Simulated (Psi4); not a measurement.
# SiCNCl2 (SMILES N#C[Si](Cl)Cl): U-revPBE/def2-SVP

What is the vertical doublet–quartet gap of SiCNCl2 at U-revPBE/def2-SVP? 

Program for the calculation: Psi4 1.11.

3 further runs of the same task are left out: 3 that didn't finish. Runs told in other sessions of the task aren't counted.

## (1) The molecule

SiCNCl2 has 5 atoms, charge 0, and is taken as a doublet. SMILES: `N#C[Si](Cl)Cl`. The shape is that of a PBE0-D4/def2-TZVP optimisation.

Bond lengths: N1–C2 1.153 Å, C2–Si3 1.837 Å, Si3–Cl4 2.030 Å, Si3–Cl5 2.030 Å. Angles: N1–C2–Si3 173.8°, C2–Si3–Cl4 108.0°, C2–Si3–Cl5 108.0°, Cl4–Si3–Cl5 112.0°.

## (2) The energy at U-revPBE/def2-SVP

run.py reads:

```python
import numpy as np
from ase.calculators.psi4 import Psi4
from ase import Atoms

atoms = Atoms(['N', 'C', 'Si', 'Cl', 'Cl'], positions=[
    [1.201600, -1.321300, 1.493500],
    [0.679800, -0.711000, 0.665600],
    [-0.019800, 0.182100, -0.779800],
    [-1.952900, -0.397300, -0.997900],
    [0.141100, 2.173800, -0.422800],
])
calc = Psi4(atoms=atoms, method='revpbe', basis='def2-SVP', memory='2200MB', num_threads=1, charge=0, multiplicity=2, label='calc', reference='uks')
calc.psi4.set_options({'puream': True, 'e_convergence': 1e-09, 'd_convergence': 1e-08, 'scf_type': 'pk', 'dft_radial_points': 99, 'dft_spherical_points': 590, 'maxiter': 100})
atoms.calc = calc

print(f'energy: {atoms.get_potential_energy():.6f} eV')
```

On the command line:

```bash
$ python run.py
```

calc.dat:

```text
[...]
  Running in c1 symmetry.
[...]
  Nuclear repulsion =  295.386725315522369
[...]
  Multiplicity = 2
[...]
  Nalpha       = 31
  Nbeta        = 30
[...]
    Number of basis functions: 82
[...]
   @UKS iter   1: -1301.82880238996381    1.83839e-02   7.72963e-03 DIIS/ADIIS
[...]
   @UKS iter  14: -1302.08387201279015   -4.32010e-12   7.10069e-09 DIIS
[...]
   @S^2 Observed:                7.519540972E-01
[...]
    Orbital Energies [Eh]
    ---------------------
    Alpha Occupied:
       1A   -100.689472     2A   -100.689408     3A    -65.525363
       4A    -14.029601     5A     -9.947461     6A     -9.214158
       7A     -9.214119     8A     -7.037036     9A     -7.037032
      10A     -7.029740    11A     -7.029734    12A     -7.029067
      13A     -7.029065    14A     -5.164217    15A     -3.574350
      16A     -3.574256    17A     -3.572373    18A     -0.837756
      19A     -0.804543    20A     -0.781142    21A     -0.552972
      22A     -0.438059    23A     -0.406784    24A     -0.363987
      25A     -0.338489    26A     -0.337899    27A     -0.331149
      28A     -0.319309    29A     -0.314851    30A     -0.309727
      31A     -0.224368
[...]
  @UKS Final Energy: -1302.08387201279015
   => Energetics <=
    Nuclear Repulsion Energy =            295.3867253155223693
    One-Electron Energy =               -2383.9720709092071047
    Two-Electron Energy =                 875.9595400762024155
    DFT Exchange-Correlation Energy =     -89.4580664953075058
    Empirical Dispersion Energy =           0.0000000000000000
    VV10 Nonlocal Energy =                  0.0000000000000000
    Total Energy =                      -1302.0838720127901524
  UHF NO Occupations:
  HONO-2 :   29  A 1.9998434
  HONO-1 :   30  A 1.9993878
[...]
 Multipole Moments:
 ------------------------------------------------------------------------------------
     Multipole            Electronic (a.u.)      Nuclear  (a.u.)        Total (a.u.)
 ------------------------------------------------------------------------------------
 L = 1.  Multiply by 2.5417464519 to convert [e a0] to [Debye]
 Dipole X            :         -1.3849579            1.0854580           -0.2994999
 Dipole Y            :          1.4511950           -1.0308961            0.4202989
 Dipole Z            :         -1.4447529            0.6563652           -0.7883877
 Magnitude           :                                                    0.9422880
[...]
```

On the terminal:

```text
energy: -35431.506877 eV
```

It took 9.3 s on 1 thread of AMD EPYC 9R45 (Zen 5), shared host; peak memory 0.78 GiB.

## (3) The quartet: energy and gradient at U-revPBE/def2-SVP

job.inp reads:

```
memory 2200 mb

molecule {
  0 4
  N      1.201600    -1.321300     1.493500
  C      0.679800    -0.711000     0.665600
  Si    -0.019800     0.182100    -0.779800
  Cl    -1.952900    -0.397300    -0.997900
  Cl     0.141100     2.173800    -0.422800
  symmetry c1
  no_reorient
  no_com
}

set {
  reference            uks
  puream               true
  e_convergence        1e-09
  d_convergence        1e-08
  scf_type             pk
  dft_radial_points    99
  dft_spherical_points 590
  maxiter              100
}

gradient('revpbe/def2-SVP')
```

On the command line:

```bash
$ psi4 -n 1 job.inp job.out
```

job.out:

```text
[...]
  Running in c1 symmetry.
[...]
  Nuclear repulsion =  295.386725315522369
[...]
  Multiplicity = 4
[...]
  Nalpha       = 32
  Nbeta        = 29
[...]
    Number of basis functions: 82
[...]
   @UKS iter   1: -1301.17079625748624    6.76390e-01   1.16017e-02 DIIS/ADIIS
[...]
   @UKS iter  17: -1301.86822030262988   -5.29781e-11   8.51749e-09 DIIS
[...]
   @S^2 Observed:                3.754219109E+00
[...]
    Orbital Energies [Eh]
    ---------------------
    Alpha Occupied:
       1A   -100.691309     2A   -100.691245     3A    -65.508208
       4A    -14.041827     5A     -9.970252     6A     -9.216138
       7A     -9.216098     8A     -7.038063     9A     -7.038059
      10A     -7.033128    11A     -7.033123    12A     -7.031172
      13A     -7.031171    14A     -5.146005    15A     -3.556896
      16A     -3.555473    17A     -3.554248    18A     -0.888014
      19A     -0.806315    20A     -0.783616    21A     -0.549327
      22A     -0.439624    23A     -0.411865    24A     -0.384202
      25A     -0.370715    26A     -0.352263    27A     -0.345787
      28A     -0.327117    29A     -0.326454    30A     -0.316661
      31A     -0.218881    32A     -0.106224
[...]
  @UKS Final Energy: -1301.86822030262988
   => Energetics <=
    Nuclear Repulsion Energy =            295.3867253155223693
    One-Electron Energy =               -2383.7297049718363269
    Two-Electron Energy =                 875.9573335302127362
    DFT Exchange-Correlation Energy =     -89.4825741765285869
    Empirical Dispersion Energy =           0.0000000000000000
    VV10 Nonlocal Energy =                  0.0000000000000000
    Total Energy =                      -1301.8682203026298794
  UHF NO Occupations:
  HONO-2 :   30  A 1.0000000
  HONO-1 :   31  A 1.0000000
[...]
 Multipole Moments:
 ------------------------------------------------------------------------------------
     Multipole            Electronic (a.u.)      Nuclear  (a.u.)        Total (a.u.)
 ------------------------------------------------------------------------------------
 L = 1.  Multiply by 2.5417464519 to convert [e a0] to [Debye]
 Dipole X            :         34.7632421          -35.1258513           -0.3626092
 Dipole Y            :        -35.9190848           36.3485041            0.4294193
 Dipole Z            :         38.3689375          -38.9680424           -0.5991049
 Magnitude           :                                                    0.8214700
[...]
  -Total Gradient:
     Atom            X                  Y                   Z
    ------   -----------------  -----------------  -----------------
       1       -0.122625581711     0.144203712311    -0.198038129777
       2        0.125011766633    -0.149366504234     0.212408897579
       3       -0.043989282864     0.039518088397    -0.016513983844
       4        0.035653650212     0.001062279973     0.005154802644
       5        0.005940788139    -0.035411511479    -0.003006761372
[...]
```

Run time: 12 s. Hardware: 1 thread of AMD EPYC 9R45 (Zen 5), shared host; peak memory 0.77 GiB.

## (4) Summary of results

Level: U-revPBE/def2-SVP.

| quantity | value |
| --- | --- |
| doublet: total energy | -1302.08387 Eh |
| doublet: dipole moment | 2.40 D |
| doublet: HOMO energy (highest over α and β) | -6.11 eV |
| doublet: LUMO energy (lowest over α and β) | -4.46 eV |
| doublet: ⟨S²⟩ | 0.752 |
| quartet: total energy | -1301.86822 Eh |
| quartet: dipole moment | 2.09 D |
| quartet: HOMO energy (highest over α and β) | -2.89 eV |
| quartet: ⟨S²⟩ | 3.754 |
| quartet: largest force on an atom | 14.820 eV/Å |
| vertical energy of the quartet above the doublet | 5.868 eV |

**Reading.** At this shape the quartet lies 5.87 eV (566 kJ/mol) above the doublet. With no_com the log's rotational constants are taken about the origin, not the centre of mass, so they aren't the molecule's.
